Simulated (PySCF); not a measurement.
# doublet [SiH2Br2]+: levels of theory compared

Aim: a comparison of 6 runs (UHF/STO-3G, UHF/3-21G, UB3LYP/6-31G*, U-wB97M-V/def2-SVP, UB2PLYP/def2-SVP, USCS-MP2/def2-SVP) of doublet [SiH2Br2]+. Input form: a Python script.

The calculation is run with PySCF 2.14.0.

6 further runs of the same task are left out: 6 set aside as unsound or not needed.

### 1 Starting point

[SiH2Br2]+ has 5 atoms, charge +1, and is taken as a doublet. SMILES of the parent species: `Br[SiH2]Br`. The coordinates come from a PBE0-D4/def2-TZVP relaxation. That shape belongs to the parent species and isn't relaxed for this state.

Bond lengths: Br1–Si2 2.207 Å, Si2–Br3 2.207 Å, Si2–H4 1.476 Å, Si2–H5 1.476 Å. Angles: Br1–Si2–Br3 110.8°, Br1–Si2–H4 108.4°, Br1–Si2–H5 108.4°, Br3–Si2–H4 108.4°, Br3–Si2–H5 108.4°, H4–Si2–H5 112.5°.

### 2 A single-point energy at UHF/STO-3G (run 1)

run.py reads:

```python
from pyscf import gto, scf

molecule = gto.Mole()
molecule.atom = '''
Br      -1.672690      -1.239290       0.362310
Si       0.158230      -0.046290       0.054680
Br      -0.295570       1.814160      -1.042010
H        1.103430      -0.843230      -0.751710
H        0.706590       0.314640       1.376730
'''
molecule.spin = 1
molecule.basis = 'sto-3g'
molecule.verbose = 4
molecule.charge = 1
molecule.max_memory = 1860
molecule.build()

myscf = scf.UHF(molecule)
myscf.conv_tol = 1e-10
myscf.kernel()
if not myscf.converged:
    myscf = myscf.newton().run(myscf.mo_coeff, myscf.mo_occ)

etot = myscf.e_tot
print('E(%s) = %.9f' % ('HF', etot))
```

Launch:

```console
OMP_NUM_THREADS=1 python run.py
```

The log of the run:

```text
PySCF version 2.14.0

[... 97 lines left out ...]
converged SCF energy = -5375.87614918996  <S^2> = 0.75481317  2S+1 = 2.0048074
E(HF) = -5375.876149190
```

Wall time 0.74 s (1 thread of Arm Neoverse V2, shared host); peak memory 0.1 GiB.

### 3 A single-point energy at UHF/3-21G (run 2)

input.py reads:

```python
from pyscf import gto

system = gto.Mole()
system.atom = [
    ('Br', (-1.672690, -1.239290, 0.362310)),
    ('Si', (0.158230, -0.046290, 0.054680)),
    ('Br', (-0.295570, 1.814160, -1.042010)),
    ('H', (1.103430, -0.843230, -0.751710)),
    ('H', (0.706590, 0.314640, 1.376730)),
]
system.spin = 1
system.charge = 1
system.max_memory = 1860
system.basis = '3-21g'
system.verbose = 3
system.build()

mf = system.UHF()
mf.conv_tol = 1e-10
mf.kernel()
if not mf.converged:
    mf = mf.newton().run(mf.mo_coeff, mf.mo_occ)

energy = mf.e_tot
print('E = %.10f Eh' % energy)
```

Launch:

```console
OMP_NUM_THREADS=1 python input.py
```

The log of the run:

```text
converged SCF energy = -5408.29796908508  <S^2> = 0.76421711  2S+1 = 2.0141669
E = -5408.2979690851 Eh
```

It took 1 s on 1 thread of Arm Neoverse V2, shared host; peak memory 0.13 GiB.

### 4 The energy at UB3LYP/6-31G(d) (spherical functions) (run 3)

input.py reads:

```python
from pyscf import gto, dft

mol = gto.M(
    atom='''
Br    -1.672690    -1.239290     0.362310
Si     0.158230    -0.046290     0.054680
Br    -0.295570     1.814160    -1.042010
H      1.103430    -0.843230    -0.751710
H      0.706590     0.314640     1.376730
''',
    spin=1,
    charge=1,
    verbose=3,
    max_memory=1860,
    basis='6-31g*',
)

mf = dft.UKS(mol)
mf.xc = 'b3lyp'
mf.conv_tol = 1e-10
mf.grids.level = 5
mf.kernel()
if not mf.converged:
    mf = mf.newton().run(mf.mo_coeff, mf.mo_occ)

energy = mf.e_tot
print('E(%s) = %.9f' % ('B3LYP', energy))
```

Launch:

```console
OMP_NUM_THREADS=1 python input.py
```

The log of the run:

```text
WARN: HOMO -0.321254212822939 >= LUMO -0.321254212822941

converged SCF energy = -5438.13864279294  <S^2> = 0.7532332  2S+1 = 2.0032306
E(B3LYP) = -5438.138642793
```

It took 32 s on 1 thread of Arm Neoverse V2, shared host; peak memory 0.47 GiB.

Runs 4 to 5 aren't shown in full; the table further down has their settings and results.

### 5 The energy at USCS-MP2/def2-SVP (run 6)

job.py reads:

```python
from pyscf import gto, mp

system = gto.M(
    atom='''
Br      -1.672690      -1.239290       0.362310
Si       0.158230      -0.046290       0.054680
Br      -0.295570       1.814160      -1.042010
H        1.103430      -0.843230      -0.751710
H        0.706590       0.314640       1.376730
''',
    charge=1,
    spin=1,
    verbose=3,
    max_memory=1860,
    basis='def2-svp',
)

calc0 = system.UHF()
calc0.conv_tol = 1e-10
calc0.kernel()
if not calc0.converged:
    calc0 = calc0.newton().run(calc0.mo_coeff, calc0.mo_occ)

pt = mp.MP2(calc0, frozen=23).run()
energy = calc0.e_tot + 1.2 * pt.e_corr_os + pt.e_corr_ss / 3
print(f'total energy: {energy:.8f} hartree')
```

Launch:

```console
OMP_NUM_THREADS=1 python job.py
```

The log of the run:

```text
converged SCF energy = -5433.89342324794  <S^2> = 0.76823961  2S+1 = 2.0181572
E(UMP2) = -5434.45330011415  E_corr = -0.559876866208631
E(SCS-UMP2) = -5434.41764540524  E_corr = -0.52422215730126
total energy: -5434.41764541 hartree
```

Wall time 3.9 s (1 thread of Arm Neoverse V2, shared host); peak memory 0.24 GiB.

### 6 The series

| run | level | integration grid | nlc grid | energy (Eh) | HOMO energy (eV) | LUMO energy (eV) | ⟨S²⟩ | wall time |
| --- | --- | --- | --- | --- | --- | --- | --- | --- |
| 1 | UHF/STO-3G | – | – | -5375.876149 | -12.52 | -8.43 | 0.755 | 0.74 s |
| 2 | UHF/3-21G | – | – | -5408.297969 | -14.84 | -10.68 | 0.764 | 1 s |
| 3 | UB3LYP/6-31G* (spherical functions) | 5 | – | -5438.138643 | -13.94 | -12.85 | 0.753 | 32 s |
| 4 | U-wB97M-V/def2-SVP | 5 | 1 | -5437.662049 | -15.74 | -11.28 | 0.755 | 1.9 min |
| 5 | UB2PLYP/def2-SVP | 5 | – | -5437.053691 | -14.45 | -11.94 | 0.758 | 36 s |
| 6 | USCS-MP2/def2-SVP | – | – | -5434.417645 | -14.95 | -10.55 | 0.768 | 3.9 s |

### 7 What came out

| quantity | value |
| --- | --- |
| run 6: total energy | -5434.41765 Eh |
| run 6: HOMO energy (Hartree–Fock orbitals) (highest over α and β) | -14.95 eV |
| run 6: LUMO energy (Hartree–Fock orbitals) (lowest over α and β) | -10.55 eV |
| run 6: correlation energy (23 core orbitals frozen) | -524.2 mEh |
| run 6: ⟨S²⟩ of the reference determinant | 0.768 |

In words: Totals of different functionals can't be ranked against each other. In run 1 the basis is minimal, so the values are rough. All runs together took 3.1 min, the longest 1.9 min.
